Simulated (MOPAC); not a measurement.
**PM3 run of C7H6N2 (1H-indazole)**

What is the vertical ionisation energy of C7H6N2 (1H-indazole) at PM3? 

Program for the calculation: MOPAC 23.2.5.

9 further runs of the same task are left out: 1 that didn't finish, 8 set aside as unsound or not needed.

### 1 The system as given

C7H6N2 has 15 atoms, charge 0, and is taken as a singlet. As SMILES, `c1ccc2[nH]ncc2c1`. Geometry: optimised at PM3.

Bond lengths: C1–C2 1.408 Å, C2–C3 1.382 Å, C3–C4 1.400 Å, C4–N5 1.420 Å, N5–N6 1.384 Å, N6–C7 1.334 Å, C4–C8 1.418 Å, C7–C8 1.445 Å, C1–C9 1.382 Å, C8–C9 1.397 Å, C1–H10 1.095 Å, C2–H11 1.095 Å, C3–H12 1.094 Å, N5–H13 0.989 Å, C7–H14 1.089 Å, C9–H15 1.094 Å. Some angles: C1–C2–C3 121.7°, C2–C1–C9 121.5°, C2–C3–C4 117.0°, C3–C4–N5 131.8°, C3–C4–C8 121.7°, N5–C4–C8 106.4°, C4–N5–N6 108.4°, N5–N6–C7 109.7°, N6–C7–C8 109.0°, C4–C8–C7 106.1°.

### 2 Vibrational wavenumbers at PM3

Input file run.mop:

```
PM3 FORCE THERMO SINGLET THREADS=1 AUX(PRECISION=6)
frequencies of C7H6N2
c1ccc2[nH]ncc2c1
C      0.238964 +1    -1.115869 +1    -1.622342 +1
C      1.197719 +1    -1.447162 +1    -0.646110 +1
C      1.236660 +1    -0.808908 +1     0.578823 +1
C      0.282514 +1     0.189914 +1     0.806553 +1
N     -0.016571 +1     0.968568 +1     1.955927 +1
N     -1.022347 +1     1.861434 +1     1.628042 +1
C     -1.478443 +1     1.594409 +1     0.403147 +1
C     -0.683512 +1     0.534213 +1    -0.173150 +1
C     -0.706786 +1    -0.132789 +1    -1.400932 +1
H      0.249332 +1    -1.654567 +1    -2.575767 +1
H      1.928304 +1    -2.232284 +1    -0.869208 +1
H      1.980144 +1    -1.069394 +1     1.338122 +1
H      0.672302 +1     1.282043 +1     2.592792 +1
H     -2.316755 +1     2.126099 +1    -0.045477 +1
H     -1.455832 +1     0.123410 +1    -2.156275 +1
```

Started as:

```sh
mopac run.mop
```

run.out:

```text
MOPAC v23.2.5
PM3 CALCULATION RESULTS

 *  PM3        - The PM3 Hamiltonian to be used
 *  SINGLET    - SPIN STATE DEFINED AS A SINGLET
 *  FORCE      - FORCE CALCULATION SPECIFIED
 *  THREADS=1  - MULTI-THREADING NOT USED
 *  AUX        - OUTPUT AUXILIARY INFORMATION
 *  THERMO     - THERMODYNAMIC QUANTITIES TO BE CALCULATED
PM3 FORCE THERMO SINGLET THREADS=1 AUX(PRECISION=6)
 frequencies of C7H6N2
 c1ccc2[nH]ncc2c1
   ATOM   CHEMICAL          X               Y               Z
  NUMBER   SYMBOL      (ANGSTROMS)     (ANGSTROMS)     (ANGSTROMS)

     1       C          0.23896400  *  -1.11586900  *  -1.62234200  *
     2       C          1.19771900  *  -1.44716200  *  -0.64611000  *
     3       C          1.23666000  *  -0.80890800  *   0.57882300  *
[... 11 lines of this table left out ...]
    15       H         -1.45583200  *   0.12341000  *  -2.15627500  *

          CARTESIAN COORDINATES

    NO.       ATOM           X           Y           Z

     1         C          0.2390     -1.1159     -1.6223
     2         C          1.1977     -1.4472     -0.6461
     3         C          1.2367     -0.8089      0.5788
[... 11 lines of this table left out ...]
    15         H         -1.4558      0.1234     -2.1563

           Empirical Formula: C7 H6 N2  =    15 atoms

      MOLECULAR POINT GROUP   :   C1

 SINGLET STATE CALCULATION

      RHF CALCULATION, NO. OF DOUBLY OCCUPIED LEVELS = 22

          HEAT OF FORMATION =      65.150842 KCALS/MOLE

          CARTESIAN COORDINATE DERIVATIVES

   NUMBER  ATOM         X            Y            Z

     1       C      0.005167    -0.003471    -0.000953
     2       C     -0.003802     0.000340    -0.001137
     3       C      0.001876     0.002578    -0.003009
[... 11 lines of this table left out ...]
    15       H     -0.001958     0.005646     0.000192

 DIPOLE           X         Y         Z       TOTAL
 POINT-CHG.     0.692    -0.547    -0.031     0.883
 HYBRID        -0.071    -1.155    -0.530     1.273
 SUM            0.621    -1.703    -0.561     1.897

          GRADIENT NORM =   0.02078

          MOLECULAR WEIGHT =  118.14

          ROTATIONAL CONSTANTS IN CM(-1)

          A =    0.13028527   B =    0.05428152   C =    0.03835358

           PRINCIPAL MOMENTS OF INERTIA IN UNITS OF 10**(-40)*GRAM-CM**2

          A =      214.8574   B =      515.6958   C =      729.8601

          ORIENTATION OF MOLECULE IN FORCE CALCULATION

    NO.       ATOM         X         Y         Z

     1          C      -0.7199   -2.1599    0.0029
     2          C       0.6879   -2.1599    0.0029
     3          C       1.4136   -0.9841    0.0029
[... 11 lines of this table left out ...]
    15          H      -2.5360   -0.9788    0.0040

    FIRST DERIVATIVES WILL BE USED IN THE CALCULATION OF SECOND DERIVATIVES

          ESTIMATED TIME TO COMPLETE CALCULATION =        1.41 SECONDS

    FOR POINT-GROUP C1   THERE ARE   1 UNIQUE SYMMETRY FUNCTIONS.

 STEP:   1 TIME =     0.02 SECS, INTEGRAL =      0.02 TIME LEFT: 172799.97
 STEP:   2 TIME =     0.02 SECS, INTEGRAL =      0.03 TIME LEFT: 172799.95
 STEP:   3 TIME =     0.01 SECS, INTEGRAL =      0.04 TIME LEFT: 172799.95
 STEP:   4 TIME =     0.01 SECS, INTEGRAL =      0.05 TIME LEFT: 172799.94
 STEP:   5 TIME =     0.02 SECS, INTEGRAL =      0.06 TIME LEFT: 172799.92
 STEP:   6 TIME =     0.02 SECS, INTEGRAL =      0.08 TIME LEFT: 172799.91
 STEP:   7 TIME =     0.01 SECS, INTEGRAL =      0.09 TIME LEFT: 172799.90
 STEP:   8 TIME =     0.02 SECS, INTEGRAL =      0.10 TIME LEFT: 172799.88
 STEP:   9 TIME =     0.01 SECS, INTEGRAL =      0.11 TIME LEFT: 172799.88
 STEP:  10 TIME =     0.01 SECS, INTEGRAL =      0.12 TIME LEFT: 172799.87
 STEP:  11 TIME =     0.02 SECS, INTEGRAL =      0.13 TIME LEFT: 172799.85
 STEP:  12 TIME =     0.02 SECS, INTEGRAL =      0.15 TIME LEFT: 172799.84
 STEP:  13 TIME =     0.01 SECS, INTEGRAL =      0.16 TIME LEFT: 172799.83
 STEP:  14 TIME =     0.02 SECS, INTEGRAL =      0.17 TIME LEFT: 172799.81
 STEP:  15 TIME =     0.02 SECS, INTEGRAL =      0.19 TIME LEFT: 172799.80
 STEP:  16 TIME =     0.01 SECS, INTEGRAL =      0.20 TIME LEFT: 172799.79
 STEP:  17 TIME =     0.01 SECS, INTEGRAL =      0.20 TIME LEFT: 172799.78
 STEP:  18 TIME =     0.02 SECS, INTEGRAL =      0.22 TIME LEFT: 172799.77
 STEP:  19 TIME =     0.01 SECS, INTEGRAL =      0.23 TIME LEFT: 172799.76
 STEP:  20 TIME =     0.01 SECS, INTEGRAL =      0.23 TIME LEFT: 172799.75
 STEP:  21 TIME =     0.02 SECS, INTEGRAL =      0.25 TIME LEFT: 172799.73
 STEP:  22 TIME =     0.02 SECS, INTEGRAL =      0.27 TIME LEFT: 172799.72
 STEP:  23 TIME =     0.01 SECS, INTEGRAL =      0.27 TIME LEFT: 172799.71
 STEP:  24 TIME =     0.02 SECS, INTEGRAL =      0.29 TIME LEFT: 172799.70
 STEP:  25 TIME =     0.02 SECS, INTEGRAL =      0.30 TIME LEFT: 172799.68
 STEP:  26 TIME =     0.01 SECS, INTEGRAL =      0.31 TIME LEFT: 172799.67
 STEP:  27 TIME =     0.02 SECS, INTEGRAL =      0.33 TIME LEFT: 172799.66
 STEP:  28 TIME =     0.02 SECS, INTEGRAL =      0.34 TIME LEFT: 172799.64
 STEP:  29 TIME =     0.01 SECS, INTEGRAL =      0.35 TIME LEFT: 172799.63
 STEP:  30 TIME =     0.02 SECS, INTEGRAL =      0.37 TIME LEFT: 172799.62
 STEP:  31 TIME =     0.01 SECS, INTEGRAL =      0.38 TIME LEFT: 172799.61
 STEP:  32 TIME =     0.01 SECS, INTEGRAL =      0.38 TIME LEFT: 172799.60
 STEP:  33 TIME =     0.01 SECS, INTEGRAL =      0.39 TIME LEFT: 172799.59
 STEP:  34 TIME =     0.01 SECS, INTEGRAL =      0.40 TIME LEFT: 172799.59
 STEP:  35 TIME =     0.01 SECS, INTEGRAL =      0.41 TIME LEFT: 172799.58
 STEP:  36 TIME =     0.01 SECS, INTEGRAL =      0.41 TIME LEFT: 172799.57
[... 38 lines left out ...]
          HEAT OF FORMATION =      65.150842 KCALS/MOLE
[... 55 lines left out ...]
           MASS-WEIGHTED COORDINATE ANALYSIS (NORMAL COORDINATES)
[... 55 lines left out ...]
 TRANSITION DIPOLE   0.1289         C  1 -- C  9          +9.0% (137.1%)      0.0%
[... 7 lines left out ...]
 TRANSITION DIPOLE   0.0878         N  5 -- C  8          +9.5% (128.2%)      0.1%
[... 7 lines left out ...]
 TRANSITION DIPOLE   0.2905         C  3 -- C  4         +13.9% ( 88.9%)      0.0%
[... 7 lines left out ...]
 TRANSITION DIPOLE   1.2794         N  6 -- C  8          +8.3% (124.2%)      1.1%
[... 7 lines left out ...]
 TRANSITION DIPOLE   1.2988         C  4 -- C  7          +8.9% (101.5%)      2.9%
[... 7 lines left out ...]
 TRANSITION DIPOLE   0.2409         C  1 -- C  9         +14.3% ( 67.5%)      0.0%
[... 7 lines left out ...]
 TRANSITION DIPOLE   0.6118         C  1 -- C  9          +7.0% ( 73.0%)      0.8%
[... 7 lines left out ...]
 TRANSITION DIPOLE   0.6417         C  3 -- C  4          +6.8% ( 73.7%)      2.4%
[... 7 lines left out ...]
 TRANSITION DIPOLE   0.5055         C  1 -- C  9          +7.1% ( 95.3%)     27.7%
[... 7 lines left out ...]
 TRANSITION DIPOLE   0.1907         C  8 -- C  9          +8.1% ( 45.0%)      0.0%
[... 7 lines left out ...]
 TRANSITION DIPOLE   0.6487         C  2 -- H 11         +27.1% ( 63.2%)      0.0%
[... 7 lines left out ...]
 TRANSITION DIPOLE   0.8777         C  4 -- N  6          +9.6% ( 84.6%)     88.7%
[... 7 lines left out ...]
 TRANSITION DIPOLE   0.3266         C  3 -- H 12         +14.9% ( 46.0%)      0.1%
[... 7 lines left out ...]
 TRANSITION DIPOLE   0.3651         C  1 -- C  9         +11.5% ( 80.8%)      0.0%
[... 7 lines left out ...]
 TRANSITION DIPOLE   0.2046         C  1 -- H 10         +11.6% ( 43.5%)      0.1%
[... 7 lines left out ...]
 TRANSITION DIPOLE   0.3926         N  5 -- C  7          +9.0% ( 56.4%)     93.2%
[... 7 lines left out ...]
 TRANSITION DIPOLE   0.2249         C  3 -- H 12         +19.3% ( 48.5%)      0.0%
[... 7 lines left out ...]
 TRANSITION DIPOLE   0.0615         C  2 -- H 11         +18.6% ( 48.9%)      0.0%
[... 7 lines left out ...]
 TRANSITION DIPOLE   0.6214         N  5 -- C  7         +15.7% ( 77.5%)     89.8%
[... 7 lines left out ...]
 TRANSITION DIPOLE   0.1891         C  1 -- C  2         +11.9% ( 50.5%)    100.0%
[... 7 lines left out ...]
 TRANSITION DIPOLE   0.0454         C  3 -- H 12         +18.7% ( 52.3%)     14.6%
[... 7 lines left out ...]
 TRANSITION DIPOLE   0.2114         N  6 -- C  7          +9.5% ( 42.8%)      7.7%
[... 7 lines left out ...]
 TRANSITION DIPOLE   0.0280         C  1 -- H 10         +33.6% ( 58.7%)      0.5%
[... 7 lines left out ...]
 TRANSITION DIPOLE   0.1825         C  9 -- H 15         +14.6% ( 51.6%)      0.3%
[... 7 lines left out ...]
 TRANSITION DIPOLE   0.5938         N  5 -- N  6          +7.0% ( 42.6%)     99.6%
[... 7 lines left out ...]
 TRANSITION DIPOLE   0.6371         C  4 -- C  7          +8.6% ( 53.5%)     64.5%
[... 7 lines left out ...]
 TRANSITION DIPOLE   1.2818         C  1 -- C  9          +8.5% ( 55.2%)     90.1%
[... 5 lines left out ...]
 VIBRATION         28   28A           ATOM PAIR      ENERGY CONTRIBUTION    RADIAL
 FREQUENCY          1418.59         C  1 -- C  9         +12.2% ( 59.2%)     65.0%
 TRANSITION DIPOLE   0.3851         C  2 -- C  3         +11.6% ( 57.6%)     77.5%
 TRAVEL (Ang.)       0.1847         C  7 -- C  8          +8.0% ( 48.1%)     75.8%
 REDUCED MASS        1.3928         C  8 -- C  9          +7.3% ( 45.8%)     98.8%
 EFFECTIVE MASS     11.5341
 FORCE CONSTANT      1.6515

 VIBRATION         29   29A           ATOM PAIR      ENERGY CONTRIBUTION    RADIAL
 FREQUENCY          1500.93         C  4 -- C  8         +16.5% ( 70.4%)     98.2%
 TRANSITION DIPOLE   0.6073         C  7 -- C  8          +8.1% ( 49.3%)     71.4%
 TRAVEL (Ang.)       0.1526         C  4 -- N  5          +7.3% ( 46.8%)     70.8%
 REDUCED MASS        1.9294         C  3 -- C  4          +7.3% ( 46.7%)     12.1%
 EFFECTIVE MASS     10.9957
 FORCE CONSTANT      2.5610

 VIBRATION         30   30A           ATOM PAIR      ENERGY CONTRIBUTION    RADIAL
 FREQUENCY          1626.95         C  2 -- C  3          +9.4% ( 51.5%)     99.8%
 TRANSITION DIPOLE   0.3966         C  7 -- C  8          +8.9% ( 50.2%)     85.7%
 TRAVEL (Ang.)       0.1661         N  6 -- C  8          +8.3% ( 48.3%)    100.0%
 REDUCED MASS        1.5016         C  4 -- C  8          +8.1% ( 47.7%)      7.7%
 EFFECTIVE MASS     11.8092
 FORCE CONSTANT      2.3418

 VIBRATION         31   31A           ATOM PAIR      ENERGY CONTRIBUTION    RADIAL
 FREQUENCY          1653.07         N  6 -- C  7         +21.2% ( 78.9%)     98.3%
 TRANSITION DIPOLE   1.2277         C  4 -- C  7         +11.8% ( 58.8%)     50.3%
 TRAVEL (Ang.)       0.1176         C  7 -- C  8          +9.2% ( 51.9%)     15.3%
 REDUCED MASS        2.9473         N  5 -- C  7          +8.7% ( 50.5%)     57.4%
 EFFECTIVE MASS     12.2508
 FORCE CONSTANT      4.7453

 VIBRATION         32   32A           ATOM PAIR      ENERGY CONTRIBUTION    RADIAL
 FREQUENCY          1783.68         C  4 -- C  8         +14.4% ( 61.4%)     99.4%
 TRANSITION DIPOLE   0.2832         C  3 -- C  4         +10.6% ( 52.8%)     77.0%
 TRAVEL (Ang.)       0.1266         C  1 -- C  2          +9.2% ( 49.2%)     99.9%
 REDUCED MASS        2.3582         C  8 -- C  9          +7.5% ( 44.2%)     63.8%
 EFFECTIVE MASS     11.9027
 FORCE CONSTANT      4.4205

 VIBRATION         33   33A           ATOM PAIR      ENERGY CONTRIBUTION    RADIAL
 FREQUENCY          1813.60         C  8 -- C  9         +14.8% ( 60.5%)     87.3%
 TRANSITION DIPOLE   1.2000         C  3 -- C  4         +11.2% ( 52.6%)     84.4%
 TRAVEL (Ang.)       0.1277         C  4 -- C  8         +10.8% ( 51.7%)      0.0%
 REDUCED MASS        2.2801         C  2 -- C  3          +8.5% ( 46.1%)     89.9%
 EFFECTIVE MASS     11.9093
 FORCE CONSTANT      4.4187

 VIBRATION         34   34A           ATOM PAIR      ENERGY CONTRIBUTION    RADIAL
 FREQUENCY          3052.29         C  2 -- H 11         +58.4% ( 77.7%)    100.0%
 TRANSITION DIPOLE   0.0850         C  1 -- H 10         +32.3% ( 57.8%)    100.0%
 TRAVEL (Ang.)       0.2239         C  3 -- H 12          +4.1% ( 20.5%)     99.8%
 REDUCED MASS        0.4408         C  9 -- H 15          +2.5% ( 16.1%)     99.8%
 EFFECTIVE MASS      1.4971
 FORCE CONSTANT      2.4196

 VIBRATION         35   35A           ATOM PAIR      ENERGY CONTRIBUTION    RADIAL
 FREQUENCY          3062.29         C  1 -- H 10         +42.6% ( 66.2%)    100.0%
 TRANSITION DIPOLE   0.3953         C  2 -- H 11         +25.4% ( 51.2%)    100.0%
 TRAVEL (Ang.)       0.2740         C  9 -- H 15         +21.1% ( 46.7%)    100.0%
 REDUCED MASS        0.2933         C  3 -- H 12          +8.0% ( 28.7%)     99.9%
 EFFECTIVE MASS      1.4998
 FORCE CONSTANT      1.6207

 VIBRATION         36   36A           ATOM PAIR      ENERGY CONTRIBUTION    RADIAL
 FREQUENCY          3076.72         C  9 -- H 15         +57.6% ( 77.1%)    100.0%
 TRANSITION DIPOLE   0.5625         C  3 -- H 12         +27.5% ( 53.2%)    100.0%
 TRAVEL (Ang.)       0.2290         C  1 -- H 10         +11.4% ( 34.4%)     99.9%
 REDUCED MASS        0.4180         C  1 -- C  9          +1.3% ( 11.4%)     75.3%
 EFFECTIVE MASS      1.5479
 FORCE CONSTANT      2.3315

 VIBRATION         37   37A           ATOM PAIR      ENERGY CONTRIBUTION    RADIAL
 FREQUENCY          3081.81         C  3 -- H 12         +57.5% ( 76.9%)    100.0%
 TRANSITION DIPOLE   0.3092         C  9 -- H 15         +15.7% ( 40.2%)    100.0%
 TRAVEL (Ang.)       0.2398         C  2 -- H 11         +12.8% ( 36.3%)    100.0%
 REDUCED MASS        0.3806         C  1 -- H 10         +10.6% ( 33.0%)    100.0%
 EFFECTIVE MASS      1.5778
 FORCE CONSTANT      2.1300

 VIBRATION         38   38A           ATOM PAIR      ENERGY CONTRIBUTION    RADIAL
 FREQUENCY          3106.85         C  7 -- H 14         +92.7% ( 99.9%)    100.0%
 TRANSITION DIPOLE   0.5559         N  6 -- C  7          +1.9% ( 14.1%)     36.1%
 TRAVEL (Ang.)       0.1526         C  7 -- C  8          +1.8% ( 14.0%)     39.5%
 REDUCED MASS        0.9315         N  5 -- C  7          +1.8% ( 13.9%)     88.3%
 EFFECTIVE MASS      1.5901
 FORCE CONSTANT      5.2975

 VIBRATION         39   39A           ATOM PAIR      ENERGY CONTRIBUTION    RADIAL
 FREQUENCY          3437.67         N  5 -- H 13         +96.4% (100.0%)    100.0%
 TRANSITION DIPOLE   0.3707         C  4 -- N  5          +0.9% (  9.7%)     34.1%
 TRAVEL (Ang.)       0.1444         N  5 -- C  7          +0.9% (  9.6%)     69.3%
 REDUCED MASS        0.9404         N  5 -- N  6          +0.9% (  9.6%)     21.3%
 EFFECTIVE MASS      1.4748
 FORCE CONSTANT      6.5475

      SYMMETRY NUMBER FOR POINT-GROUP C1  =  1

          SYSTEM IS A GROUND STATE

 c1ccc2[nH]ncc2c1
 frequencies of C7H6N2

          MOLECULE IS NOT LINEAR

          THERE ARE 39 GENUINE VIBRATIONS IN THIS SYSTEM
          THIS THERMODYNAMICS CALCULATION IS LIMITED TO
          MOLECULES WHICH HAVE NO INTERNAL ROTATIONS

                    CALCULATED THERMODYNAMIC PROPERTIES
                                          *
   TEMP. (K)   PARTITION FUNCTION   H.O.F.    ENTHALPY  HEAT CAPACITY ENTROPY
                                   KCAL/MOL   CAL/MOLE    CAL/K/MOL  CAL/K/MOL

 298.00  VIB.     0.6169D+01                  2194.0397    19.8124    10.9783
         ROT.     0.3208D+06                   888.2803     2.9808    28.1757
         INT.     0.1979D+07                  3082.3200    22.7932    39.1540
[... 127 lines of this table left out ...]
         TOT.                       68.461    7873.2756    36.9406    88.8543

   *: NOTE: HEATS OF FORMATION ARE RELATIVE TO THE
            ELEMENTS IN THEIR STANDARD STATE AT 298K
              (=  Standard Enthalpy of Formation).

            Hvib:  Zero-point energy is not included.
                   frequencies of less than zero cm-1 are not included.
            Hrot = (3/2)RT
            Htra = (3/2)RT + pV = (5/2)RT

            Heat capacity is Cp, not Cv

           FORCE CONSTANT IN CARTESIAN COORDINATES (Millidynes/A)

    ATOM   CHEMICAL       X               Y               Z
   NUMBER   SYMBOL  FORCE CONSTANT  FORCE CONSTANT  FORCE CONSTANT

      1       C       11.374388       12.346726        2.312247
      2       C       11.401955       12.357328        2.351595
      3       C       12.328177       11.844753        2.230532
[... 11 lines of this table left out ...]
     15       H        5.185943        0.728223        0.353657

 *                    *
 * JOB ENDED NORMALLY *
 *                    *

 TOTAL JOB TIME:             0.60 SECONDS

 == MOPAC DONE ==
```

It took 0.62 s on 1 thread of Arm Neoverse N1, shared host.

[end of part 1 of 2]
